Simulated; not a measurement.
# NaTl: a trial structure relaxed, part 2 of 2

Aim: relax NaTl from this start, zinc blende type (F-43m, No. 216), and see where it ends.

DFT r2SCAN, scalar-relativistic, plane waves, PAW.

**4. Full relaxation**

Input file input.yaml:

```yaml
crystal:
  lattice:
    - [0.0, 3.4680368952, 3.4680368952]
    - [3.4680368952, 0.0, 3.4680368952]
    - [3.4680368952, 3.4680368952, 0.0]
  atoms:
    - { symbol: Na, position: [0.0, 0.0, 0.0] }
    - { symbol: Tl, position: [0.25, 0.25, 0.25] }
basis:
  ecutwfc: 500
kpoints:
  mp_grid: { grid: [14, 14, 14] }
hamiltonian:
  xc: r2scan
scf:
  occupations: { method: gaussian, width: 0.1 }
output:
  forces: true
  stress: true
  eigenvalues: true
relax:
  adjacent_minimum: "off"
  f_tol: 0.01
  max_steps: 80
  cell: { stress_tol: 0.05 }
```

Started as:

```
dft run input.yaml --threads 1 --pin off --max-ram 2560MiB --backend cpu --events-out ev --progress --plain --runs-dir out
```

Log (excerpt; [...] marks lines left out):

```text
Warning: RAYON_NUM_THREADS=1 ignored (pool sized by the plan → 1); use --threads N
[...]
Pseudopotentials: kind: paw
Pseudopotential: Na, paw, valence charge 9, recommended cutoff 500 eV (meta_gga), Na.paw
Pseudopotential: Tl, paw, valence charge 13, recommended cutoff 500 eV (meta_gga), Tl.paw
Functional definition: r2SCAN
[...]
Crystal: 2 atoms, lattice volume = 83.422 Å³
Basis set: ecut = 500 eV, 2085 PW (Γ), exchange–correlation on 144×144×144 points (64 copies of the dense FFT grid, shifted against one another)
Bands: 15, of which v1, the nominal top of the filled ones, is band 11 counted from 1 (10 counted from 0)
Symmetry: 24 space group operations
Space group: F-43m (ITA 216), of the structure as read, at distance tolerance 4.4e-5 Å
k-points: 104 of 2744 (time reversal used)
[...]
        0.037781       0.000000       0.000000
        0.000000       0.037781       0.000000
        0.000000       0.000000       0.037781
  P = ⅓ Tr σ = 0.0378 GPa (0.378 kbar)
--- Band table (eV; the first three rows and the last of 104) ---
  k-point 0: bands = ["-51.9597", "-22.3840", "-22.3840", "-22.3840", "-9.1075", "-9.1075", "-9.1075", "-9.0693", "-9.0693", "-4.0845", "5.9767", "5.9767", "5.9767", "7.0302", "10.2867"]
[...]
--- Relaxed structure (2 steps of the walk, 2 accepted, 1 SCFs on fresh bases) ---
  F+E_penalty+E_count = -12946.37863918 eV   max|allowed force component| = 7.033e-17 eV/Å   (the final SCF, on the basis selected at the relaxed cell)
  cell:  # Å, volume = 83.6121 Å³
    - [-1.1305356697987089e-33, 3.4706680218286547, 3.4706680218286547]
    - [3.4706680218286547, -3.47440680493068e-33, 3.4706680218286547]
    - [3.4706680218286547, 3.4706680218286547, -4.993464592237678e-33]
  atoms:
    - { symbol: Na, position: [1.145383002065668e-34, -2.4643088832321946e-34, -1.6081640130012912e-34] }
    - { symbol: Tl, position: [0.25000000000000006, 0.25000000000000006, 0.25000000000000006] }
```

Wall time 44 s (1 thread of Intel Xeon 6975P-C (Granite Rapids), shared host); peak memory 0.7 GiB.

Relaxation path:

| step | E - E(step 1) (eV/cell) | largest force component (eV/Å) | pressure (GPa) | volume (Å³) |
| --- | --- | --- | --- | --- |
| 1 | 0.0000 | 0.0000 | 0.06 | 83.42 |
| 2 | -0.0001 | 0.0000 | 0.04 | 83.61 |
| 3 | -0.0001 | 0.0000 | 0.04 | 83.61 |

Step 1 is the start. Step 3 repeats the geometry before it on a plane-wave basis chosen anew for that cell, so its energy need not be comparable with the rows above.

Lengths and angles in the start's conventional setting:

|  | before | after | change |
| --- | --- | --- | --- |
| a (Å) | 6.936 | 6.941 | +0.1 % |
| b (Å) | 6.936 | 6.941 | +0.1 % |
| c (Å) | 6.936 | 6.941 | +0.1 % |
| volume (Å³/atom) | 41.71 | 41.81 | +0.2 % |
| shortest distance (Å) | 3.003 | 3.006 | +0.1 % |
| space group (0.01 Å) | F-43m | F-43m | same |

The run keeps the 24 symmetry operations of the start, so it could not have lowered the symmetry.

**5. Results**

What follows sums up all 2 parts. Changes of volume or cell count from the first structure of part 1.

Formation energies count from the elements, computed with the same settings in runs not shown here.

```
                          quantity                                                                      value
               cell (conventional)  a = 6.941 Å, b = 6.941 Å, c = 6.941 Å, α = 90.00°, β = 90.00°, γ = 90.00°
                       space group                                                            F-43m (No. 216)
                            volume                                                              41.81 Å³/atom
                   gap on the mesh                                                               none (metal)
formation energy from the elements                                                             +0.412 eV/atom
```

In words: The space group stayed F-43m, and from the first guess the volume went from 31.21 to 41.81 Å³/atom. The formation energy of +0.41 eV/atom is positive, so the elements lie lower than this structure; another structure of the compound can lie lower. The runs treat Tl without spin-orbit coupling.
